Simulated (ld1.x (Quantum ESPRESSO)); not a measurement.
# Pseudopotential generation for fermium: TM, PBE

Aim: build the potential from the settings below, then test how well it stands in for the atom: other configurations, scattering, ghost states and the plane-wave cutoff that it needs.

Program: ld1.x (Quantum ESPRESSO) 7.5. Reference atom: PBE, scalar-relativistic, spherical and spin-unpolarised. All values are calculated.

### Step 1. Settings

Typed settings, in words:

```
element                 : fermium (Fm, Z = 100)
type                    : norm-conserving Troullier–Martins (Kleinman–Bylander form)
frozen core             : [Xe] 4f14 5d10 6s2
valence charge          : 20
reference configuration : 5f12 6p6 6d0 7s1 7p0 (charge +1)
partial waves           : 7s (bound): rc 2.75 bohr; 6p (bound): rc 2.40 bohr; 6d (bound, empty): rc 3.95 bohr; 5f (bound): rc 1.00 bohr
local potential         : all-electron potential smoothed inside 1.00 bohr (lloc = -1)
core correction         : Bessel-smoothed model core, default radius (core density twice the valence density)
```

The outer shells as boxes (Hund's rule for the drawing; the calculation is spin-unpolarised):

```
[Xe] core
4f [↑↓][↑↓][↑↓][↑↓][↑↓][↑↓][↑↓]
5d [↑↓][↑↓][↑↓][↑↓][↑↓]
6s [↑↓]
5f [↑↓][↑↓][↑↓][↑↓][↑↓][↑ ][↑ ]
6p [↑↓][↑↓][↑↓]
6d [  ][  ][  ][  ][  ]
7s [↑ ]
7p [  ][  ][  ]
```

The nodes and maxima of the atom's own shells, from an earlier all-electron run, set the scale for the radii.

All-electron outer shells of the reference configuration (PBE, scalar-relativistic, ld1.x):

```json
{"shell": "5d", "level (eV)": "-143.30", "outermost node (bohr)": "0.37", "outermost maximum (bohr)": "0.68"}
{"shell": "6s", "level (eV)": "-66.94", "outermost node (bohr)": "0.66", "outermost maximum (bohr)": "1.14"}
{"shell": "6p", "level (eV)": "-31.75", "outermost node (bohr)": "0.76", "outermost maximum (bohr)": "1.39"}
{"shell": "5f", "level (eV)": "-11.80", "outermost node (bohr)": "0.37", "outermost maximum (bohr)": "0.82"}
{"shell": "7s", "level (eV)": "-9.57", "outermost node (bohr)": "1.50", "outermost maximum (bohr)": "3.03"}
{"shell": "6d", "level (eV)": "-6.22", "outermost node (bohr)": "0.91", "outermost maximum (bohr)": "2.24"}
{"shell": "7p", "level (eV)": "-5.14", "outermost node (bohr)": "1.96", "outermost maximum (bohr)": "4.29"}
```

### Step 2. Generation

Fm.in reads:

```
 &input
   title='Fm', zed=100., rel=1, dft='PBE', iswitch=3,
   config='[Rn] 5f12 6d0 7s1 7p0',
   nld=4, rlderiv=4.30, eminld=-4.0, emaxld=5.0, deld=0.02
 /
 &inputp
   pseudotype=2, tm=.true., lloc=-1, rcloc=1.00,
   nlcc=.true., new_core_ps=.true.,
   file_pseudopw='Fm.UPF', file_wfcaegen='ae.wfc', file_wfcncgen='nc.wfc', file_beta='beta', file_chi='chi'
 /
4
7S  1  0   1.00   0.00  2.75  2.75  0.0
6P  2  1   6.00   0.00  2.40  2.40  0.0
6D  3  2   0.00   0.00  3.95  3.95  0.0
5F  4  3  12.00   0.00  1.00  1.00  0.0
 &test
   configts(1)='5f12 6p6 6d0 7s1 7p0'
 /
```

Run with:

```
ld1.x < Fm.in > Fm.out
```

What the program wrote to Fm.out (without the banner and most projector matrices):

```text
     Program LD1 v.7.5
     --------------------------- All-electron run ----------------------------

     Fm
     scalar relativistic calculation

     atomic number is100.00
     dft =PBE   lsd =0 sic =0 latt =0  beta=0.20 tr2=1.0E-14
     Exchange-correlation= PBE
                           (   1   4   3   4   0   0   0)
     mesh =1297 r(mesh) =  98.97129 a.u. xmin = -7.00 dx = 0.01250
     1 Ry =  13.60569312 eV, c = 137.03599908

     n l     nl                  e(Ry)          e(Ha)          e(eV)
     1 0     1S 1( 2.00)    -10510.3557     -5255.1779   -143000.6743
     2 0     2S 1( 2.00)     -2031.1751     -1015.5876    -27635.5451
     2 1     2P 1( 6.00)     -1628.0277      -814.0138    -22150.4449
     3 0     3S 1( 2.00)      -526.3519      -263.1760     -7161.3826
     3 1     3P 1( 6.00)      -416.7121      -208.3561     -5669.6572
     4 0     4S 1( 2.00)      -140.6638       -70.3319     -1913.8283
     4 1     4P 1( 6.00)      -105.0373       -52.5186     -1429.1047
     3 2     3D 1(10.00)      -334.6195      -167.3098     -4552.7306
     5 0     5S 1( 2.00)       -32.6365       -16.3182      -444.0421
     5 1     5P 1( 6.00)       -21.2337       -10.6169      -288.8995
     4 2     4D 1(10.00)       -73.7582       -36.8791     -1003.5309
     6 0     6S 1( 2.00)        -4.9200        -2.4600       -66.9394
     5 2     5D 1(10.00)       -10.5325        -5.2662      -143.3017
     4 3     4F 1(14.00)       -42.1242       -21.0621      -573.1295
     6 1     6P 1( 6.00)        -2.3337        -1.1669       -31.7523
     5 3     5F 1(12.00)        -0.8671        -0.4335       -11.7970
     6 2     6D 1( 0.00)        -0.4571        -0.2285        -6.2191
     7 0     7S 1( 1.00)        -0.7033        -0.3516        -9.5688
     7 1     7P 1( 0.00)        -0.3778        -0.1889        -5.1398

     final scf error:  9.0E-15 reached in  29 iterations

     Etot =  -69466.802754 Ry,  -34733.401377 Ha, -945144.000500 eV

     Ekin =   85379.670200 Ry,   42689.835100 Ha, 1161649.591684 eV
     Encl = -179230.146044 Ry,  -89615.073022 Ha,-2438550.365467 eV
     Eh   =   25485.259031 Ry,   12742.629515 Ha,  346744.613530 eV
     Exc  =   -1101.585940 Ry,    -550.792970 Ha,  -14987.840247 eV

     normalization and overlap integrals

     s(1S/1S) =  1.000000  <r> =   0.0120  <r2> =    0.0002  r(max) =   0.0069
     s(2S/2S) =  1.000000  <r> =   0.0502  <r2> =    0.0030  r(max) =   0.0421
     s(2P/2P) =  1.000000  <r> =   0.0481  <r2> =    0.0028  r(max) =   0.0372
     s(3S/3S) =  1.000000  <r> =   0.1299  <r2> =    0.0194  r(max) =   0.1203
     s(3P/3P) =  1.000000  <r> =   0.1364  <r2> =    0.0216  r(max) =   0.1249
     s(4S/4S) =  1.000000  <r> =   0.2790  <r2> =    0.0878  r(max) =   0.2678
     s(4P/4P) =  1.000000  <r> =   0.3047  <r2> =    0.1054  r(max) =   0.2886
     s(3D/3D) =  1.000000  <r> =   0.1247  <r2> =    0.0181  r(max) =   0.1023
     s(5S/5S) =  1.000000  <r> =   0.5660  <r2> =    0.3581  r(max) =   0.5392
     s(5P/5P) =  1.000000  <r> =   0.6433  <r2> =    0.4645  r(max) =   0.6110
     s(4D/4D) =  1.000000  <r> =   0.3149  <r2> =    0.1139  r(max) =   0.2922
     s(6S/6S) =  1.000000  <r> =   1.2507  <r2> =    1.7500  r(max) =   1.1415
     s(5D/5D) =  1.000000  <r> =   0.7434  <r2> =    0.6276  r(max) =   0.6753
     s(4F/4F) =  1.000000  <r> =   0.3047  <r2> =    0.1078  r(max) =   0.2484
     s(6P/6P) =  1.000000  <r> =   1.6052  <r2> =    2.9132  r(max) =   1.3942
     s(5F/5F) =  1.000000  <r> =   1.1171  <r2> =    1.5591  r(max) =   0.8248
     s(6D/6D) =  1.000000  <r> =   3.0501  <r2> =   11.1520  r(max) =   2.2419
     s(7S/7S) =  1.000000  <r> =   3.4925  <r2> =   13.7276  r(max) =   3.0263
     s(7P/7P) =  1.000000  <r> =   4.9556  <r2> =   27.6043  r(max) =   4.2945

     ------------------------ End of All-electron run ------------------------

     --------------------- Generating NC pseudopotential ---------------------

      Generating local potential from pseudized AE potential:
      Matching radius rcloc =   1.0000

      Local pseudo, rcloc= 0.995 Estimated cut-off energy=    25.33 Ry

      Computing core charge for nlcc:

       r > 0.81 : true rho core
      Core charge pseudized with two Bessel functions
      Integrated core pseudo-charge :  32.61

      Wfc   7S  rcut= 2.773  Using Troullier-Martins method

      Wfc   6P  rcut= 2.387  Using Troullier-Martins method

      Wfc   6D  rcut= 3.935  Using Troullier-Martins method

      Wfc   5F  rcut= 0.995  Using Troullier-Martins method

     ------------------- End of pseudopotential generation -------------------

     [... the all-electron block is printed once more ...]


     Computing logarithmic derivative in   4.32149

       Warning: n=3, l=1 expected 1 nodes, found 2
       Setting wfc to zero for this iteration
       (This warning will only be printed once per wavefunction)

     Computing logarithmic derivative in   4.32149
     Computing the partial wave expansion
     R is outside the sphere for l=    0 j= 0.00
     R is outside the sphere for l=    1 j= 0.00
     R is outside the sphere for l=    2 j= 0.00
     R is outside the sphere for l=    3 j= 0.00

     ---------------------- Testing the pseudopotential ----------------------

     Fm
     scalar relativistic calculation

     atomic number is100.00   valence charge is 20.00
     dft =PBE   lsd =0 sic =0 latt =0  beta=0.20 tr2=1.0E-14
     mesh =1297 r(mesh) =  98.97129 xmin = -7.00 dx = 0.01250

     n l     nl             e AE (Ry)        e PS (Ry)    De AE-PS (Ry)
     4 3     5F   1(12.00)       -0.86707       -0.86685       -0.00021
     2 1     6P   1( 6.00)       -2.33375       -2.33375        0.00000
     3 2     6D   1( 0.00)       -0.45709       -0.45709        0.00000
     1 0     7S   1( 1.00)       -0.70329       -0.70329        0.00000
     3 1     7P   1( 0.00)       -0.37777       -0.37777        0.00000

     eps = 1.2E-15  iter =  6

     Etot =  -69466.802754 Ry,  -34733.401377 Ha, -945144.000500 eV
     Etotps =  -376.696892 Ry,    -188.348446 Ha,   -5125.222307 eV

     Ekin =     238.458735 Ry,     119.229368 Ha,    3244.396375 eV
     Encl =    -719.634096 Ry,    -359.817048 Ha,   -9791.120673 eV
     Ehrt =     242.302501 Ry,     121.151250 Ha,    3296.693470 eV
     Ecxc =    -154.120740 Ry,     -77.060370 Ha,   -2096.919498 eV
     (Ecc =    -113.615340 Ry,     -56.807670 Ha,   -1545.815452 eV)
     Epseu=      16.296709 Ry,       8.148354 Ha,     221.728019 eV

     ---------------------- End of pseudopotential test ----------------------
```

Run time: 4 s. Hardware: 1 thread, shared host. This counts the later configuration tests of the new file too.

Partial waves on a coarse radial grid (AE all-electron, PS pseudo):

| r (bohr) | 5f AE | 5f PS |
| --- | --- | --- |
| 0.198 | -0.5386 | 0.0433 |
| 0.395 | 0.1169 | 0.3989 |
| 0.593 | 0.8106 | 0.8622 |
| 0.790 | 1.0214 | 1.0251 |
| 0.988 | 0.9713 | 0.9713 |
| 1.185 | 0.8381 | 0.8381 |
| 1.383 | 0.6953 | 0.6953 |
| 1.580 | 0.5689 | 0.5689 |
| 1.778 | 0.4630 | 0.4630 |
| 1.975 | 0.3773 | 0.3773 |
| 2.173 | 0.3079 | 0.3079 |
| 2.370 | 0.2525 | 0.2525 |
| 2.568 | 0.2076 | 0.2076 |
| 2.765 | 0.1716 | 0.1716 |
| 2.963 | 0.1422 | 0.1422 |
| 3.160 | 0.1184 | 0.1184 |
| 3.358 | 0.0987 | 0.0987 |
| 3.555 | 0.0825 | 0.0825 |
| 3.753 | 0.0691 | 0.0691 |
| 3.950 | 0.0580 | 0.0580 |
| 4.148 | 0.0487 | 0.0487 |
| 4.345 | 0.0410 | 0.0410 |
| 4.542 | 0.0345 | 0.0345 |
| 4.740 | 0.0290 | 0.0290 |
| 4.938 | 0.0245 | 0.0245 |
| 5.135 | 0.0206 | 0.0206 |

(Part 1 of 2 ends here.)
